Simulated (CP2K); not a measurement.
# PM6 run of C3H5OSi (SMILES [C]#C[SiH2]OC)

Aim: the energy difference between two shapes of C3H5OSi at PM6, from 2 runs. 

The results are computed with CP2K 2026.2.

4 further runs of the same task are left out: 1 that didn't finish, 3 set aside as unsound or not needed.

### 1 The molecule

The species is C3H5OSi (10 atoms), meant as a doublet with charge 0. SMILES: `[C]#C[SiH2]OC`. The coordinates come from a PBE0-D4/def2-TZVP relaxation. This is one conformer, not always the lowest.

Bond lengths: C1–C2 1.213 Å, C2–Si3 1.835 Å, Si3–O4 1.632 Å, O4–C5 1.411 Å, Si3–H6 1.485 Å, Si3–H7 1.476 Å, C5–H8 1.091 Å, C5–H9 1.096 Å, C5–H10 1.095 Å. Some angles: C1–C2–Si3 178.5°, C2–Si3–O4 110.6°, Si3–O4–C5 123.5°, C2–Si3–H6 106.5°, C2–Si3–H7 109.3°, O4–Si3–H6 111.5°, O4–Si3–H7 106.9°, O4–C5–H8 108.0°, O4–C5–H9 111.4°, O4–C5–H10 111.1°.

### 2 Energy and gradient at PM6

run.inp reads:

```
&GLOBAL
 PROJECT_NAME run
 RUN_TYPE ENERGY_FORCE
 PRINT_LEVEL MEDIUM
&END GLOBAL
&FORCE_EVAL
 METHOD QS
 &DFT
  MULTIPLICITY 2
  UKS T
  &QS
   METHOD PM6
   EPS_DEFAULT 1.0E-10
   &SE
    &COULOMB
     CUTOFF [angstrom] 50
     RC_RANGE [angstrom] 0
    &END COULOMB
    &EXCHANGE
     CUTOFF [angstrom] 50
     RC_RANGE [angstrom] 0
    &END EXCHANGE
   &END SE
  &END QS
  &POISSON
   PERIODIC NONE
   POISSON_SOLVER ANALYTIC
  &END POISSON
  # self-consistent field
  &SCF
   SCF_GUESS ATOMIC
   EPS_SCF 1.0E-07
   MAX_SCF 100
   ADDED_MOS 8
   &DIAGONALIZATION
    ALGORITHM STANDARD
   &END DIAGONALIZATION
   &MIXING
    METHOD DIRECT_P_MIXING
    ALPHA 0.4
   &END MIXING
  &END SCF
  &PRINT
   &MOMENTS
    PERIODIC F
    REFERENCE COM
    MAX_MOMENT 1
   &END MOMENTS
   &MO ON
    ENERGIES T
    OCCUPATION_NUMBERS T
    NDIGITS 6
    &EACH
     QS_SCF 0
    &END EACH
    ADD_LAST NUMERIC
   &END MO
   &HIRSHFELD OFF
   &END HIRSHFELD
  &END PRINT
 &END DFT
 # atoms, cell and kinds
 &SUBSYS
  # vacuum box
  &CELL
   ABC 14.5 13.7 12.3
   PERIODIC NONE
  &END CELL
  &COORD
   C      1.368200    -2.647000     0.612400
   C      1.304500    -1.472300     0.315300
   Si     1.172100     0.309100    -0.104200
   O     -0.274400     0.633500    -0.786500
   C     -1.509500     0.397000    -0.145500
   H      1.355200     1.057400     1.165600
   H      2.204700     0.654800    -1.101200
   H     -2.304000     0.758800    -0.799100
   H     -1.572600     0.929300     0.810300
   H     -1.661100    -0.671800     0.036100
  &END COORD
  &TOPOLOGY
   &CENTER_COORDINATES
   &END CENTER_COORDINATES
  &END TOPOLOGY
 &END SUBSYS
 &PRINT
  &FORCES ON
  &END FORCES
 &END PRINT
&END FORCE_EVAL
```

Started as:

```
OMP_NUM_THREADS=1 cp2k.psmp -i run.inp -o run.out
```

The log of the run:

```text
CP2K| version string:                                       CP2K version 2026.2
[...]
 GLOBAL| Method name                                                        CP2K
[...]
 GLOBAL| Run type                                                   ENERGY_FORCE
[...]
                             - Atoms:                                         10
[...]
                             - Spherical basis functions:                     30
[...]
 Number of electrons:                                                         14
[...]
     1 P_Mix/Diag. 0.40E+00    0.0     0.47299454       -22.4096075719 -2.24E+01
[...]
    34 DIIS/Diag.  0.86E-07    0.0     0.00000009       -29.2614803447 -1.28E-13
  *** SCF run converged in    34 steps ***
  Core-core repulsion energy [eV]:                           1664.60133918428733
  Core Hamiltonian energy [eV]:                             -1286.08649461060327
  Two-electron integral energy [eV]:                        -2349.52043689092170
  Electronic energy [eV]:                                   -2460.84671305606389
  Total energy [eV]:                                         -796.24537387177668
  Atomic reference energy [eV]:                               798.20622832525157
  Heat of formation [kcal/mol]:                                45.21838149839211
[...]
 SE_DIPOLE| Moment [Debye]          1.73769435       0.05428979      -1.16530490
 SE_DIPOLE| Derivative [a.u.]       0.00000000       0.00000000       0.00000000
 ENERGY| Total FORCE_EVAL ( QS ) energy [hartree]            -29.261480344739347
 FORCES| Atomic forces [hartree/bohr]
 FORCES|   Atom     x               y               z               |f|
 FORCES|      1 -9.07970672E-04  3.03915357E-02 -8.15610809E-03   3.14800246E-02
 FORCES|      2 -8.33174631E-04 -1.60973645E-02  5.32529191E-03   1.69758080E-02
 FORCES|      3  3.97779654E-02 -1.64023529E-02  1.18250682E-02   4.46223705E-02
 FORCES|      4 -1.25522953E-02  2.91808233E-03  2.11897263E-03   1.30600677E-02
 FORCES|      5 -1.72926893E-02  1.15522831E-04  1.74708255E-03   1.73811031E-02
 FORCES|      6 -4.11226044E-03 -2.95085446E-03 -8.98042167E-03   1.03085499E-02
 FORCES|      7 -7.86213957E-03  1.17719435E-04  2.34695263E-03   8.20580789E-03
 FORCES|      8 -8.50795520E-04  3.02553106E-03 -6.40069537E-03   7.13067967E-03
 FORCES|      9  2.50207217E-03  3.73787440E-03  2.05676336E-03   4.94594235E-03
 FORCES|     10  2.13128789E-03 -4.85569384E-03 -1.88290617E-03   5.62720947E-03
 FORCES| Sum     4.99600361E-16  8.32667268E-17 -2.70616862E-16
 FORCES| Total atomic force                                       5.74253737E-16
[...]
```

Wall time 0.55 s (1 thread of Arm Neoverse N1, shared host); peak memory 0.14 GiB.

### 3 The distorted shape

molecule.inp reads:

```
&global
 project molecule
 run_type ENERGY_FORCE
 print_level MEDIUM
&end global

&force_eval
 method QS
 &dft
  charge 0
  multiplicity 2
  unrestricted_kohn_sham T
  # Quickstep
  &qs
   method PM6
   eps_default 1.0E-10
   &se
    &coulomb
     cutoff [angstrom] 50
     rc_range [angstrom] 0
    &end coulomb
    &exchange
     cutoff [angstrom] 50
     rc_range [angstrom] 0
    &end exchange
   &end se
  &end qs
  # cluster boundary conditions
  &poisson
   periodic NONE
   poisson_solver ANALYTIC
  &end poisson
  &scf
   scf_guess ATOMIC
   eps_scf 1.0E-07
   max_scf 100
   added_mos 8
   &diagonalization
    algorithm STANDARD
   &end diagonalization
   &mixing
    method DIRECT_P_MIXING
    alpha 0.4
   &end mixing
  &end scf
  # extra output
  &print
   &moments
    periodic F
    reference COM
    max_moment 1
   &end moments
   &mo ON
    energies T
    occupation_numbers T
    ndigits 6
    &each
     qs_scf 0
    &end each
    add_last NUMERIC
   &end mo
   &hirshfeld OFF
   &end hirshfeld
  &end print
 &end dft
 &subsys
  &cell
   abc [angstrom] 14.6 13.8 12.2
   periodic NONE
  &end cell
  &coord
   C      1.378635    -2.715374     0.628212
   C      1.283268    -1.482003     0.255718
   Si     1.176077     0.314672    -0.099420
   O     -0.268305     0.606938    -0.755729
   C     -1.556623     0.393860    -0.083398
   H      1.357685     1.123767     1.169774
   H      2.247318     0.627090    -1.078670
   H     -2.326803     0.765129    -0.660683
   H     -1.556329     0.977671     0.790241
   H     -1.710856    -0.665310    -0.015920
  &end coord
  &topology
   &center_coordinates
   &end center_coordinates
  &end topology
 &end subsys
 # extra output
 &print
  &forces ON
  &end forces
 &end print
&end force_eval
```

Started as:

```
OMP_NUM_THREADS=1 cp2k.psmp -i molecule.inp -o molecule.out
```

The log of the run:

```text
CP2K| version string:                                       CP2K version 2026.2
[...]
 GLOBAL| Method name                                                        CP2K
[...]
 GLOBAL| Run type                                                   ENERGY_FORCE
[...]
                             - Atoms:                                         10
[...]
                             - Spherical basis functions:                     30
[...]
 Number of electrons:                                                         14
[...]
     1 P_Mix/Diag. 0.40E+00    0.0     0.46696465       -22.4651644344 -2.25E+01
[...]
    33 DIIS/Diag.  0.70E-07    0.0     0.00000006       -29.2382222564 -1.92E-13
  *** SCF run converged in    33 steps ***
  Core-core repulsion energy [eV]:                           1652.34054992631081
  Core Hamiltonian energy [eV]:                             -1284.18621976390727
  Two-electron integral energy [eV]:                        -2327.53363853131259
  Electronic energy [eV]:                                   -2447.95303902956357
  Total energy [eV]:                                         -795.61248910325298
  Atomic reference energy [eV]:                               798.20622832525157
  Heat of formation [kcal/mol]:                                59.81305213134650
[...]
 SE_DIPOLE| Moment [Debye]          1.98974859      -0.01354302      -1.29081374
 SE_DIPOLE| Derivative [a.u.]       0.00000000       0.00000000       0.00000000
 ENERGY| Total FORCE_EVAL ( QS ) energy [hartree]            -29.238222256438455
 FORCES| Atomic forces [hartree/bohr]
 FORCES|   Atom     x               y               z               |f|
 FORCES|      1 -1.15574898E-02  1.49998163E-01 -4.68854463E-02   1.57579407E-01
 FORCES|      2  1.14004941E-02 -1.29820723E-01  4.73596253E-02   1.38659026E-01
 FORCES|      3  4.43150188E-02 -1.85793633E-02  1.80425312E-02   5.13278342E-02
 FORCES|      4 -4.25897064E-02  3.45011489E-03  7.56997581E-03   4.33945955E-02
 FORCES|      5  3.08851372E-02 -3.53884863E-03 -1.77450451E-02   3.57952759E-02
 FORCES|      6 -4.90522755E-03 -1.06744279E-02 -1.57863908E-02   1.96777744E-02
 FORCES|      7 -1.10541375E-02  8.81054617E-04  2.90812092E-03   1.14641781E-02
 FORCES|      8 -2.10514478E-02  1.58326532E-02 -3.02017708E-02   4.00747217E-02
 FORCES|      9  2.66390569E-03  6.78001563E-03  2.67720213E-02   2.77453803E-02
 FORCES|     10  1.89345317E-03 -1.43286383E-02  7.96637851E-03   1.65032793E-02
 FORCES| Sum     2.22044605E-16 -6.93889390E-16 -1.38777878E-16
 FORCES| Total atomic force                                       7.41650586E-16
[...]
```

Wall time 0.54 s (1 thread of Arm Neoverse N1, shared host); peak memory 0.14 GiB.

### 4 Summary of results

Level: PM6.

| quantity | value |
| --- | --- |
| first shape: total energy | -29.26148 Eh |
| first shape: dipole moment | 2.09 D |
| first shape: HOMO energy (highest over α and β) | -10.53 eV |
| first shape: LUMO energy (lowest over α and β) | -1.30 eV |
| first shape: heat of formation at this unrelaxed shape | 45.2 kcal/mol |
| first shape: largest force on an atom | 2.295 eV/Å |
| distorted shape: total energy | -29.23822 Eh |
| distorted shape: dipole moment | 2.37 D |
| distorted shape: HOMO energy (highest over α and β) | -10.22 eV |
| distorted shape: LUMO energy (lowest over α and β) | -1.29 eV |
| distorted shape: heat of formation at this unrelaxed shape | 59.8 kcal/mol |
| distorted shape: largest force on an atom | 8.103 eV/Å |
| energy change with the atoms displaced | 0.633 eV |

**Reading.** With the atoms displaced the energy rises by 0.63 eV (14.6 kcal/mol). The first shape isn't relaxed at this level, so the change isn't measured from a minimum. The largest force (first shape) is 2.29 eV/Å: the shape isn't a stationary point for this species at this level.
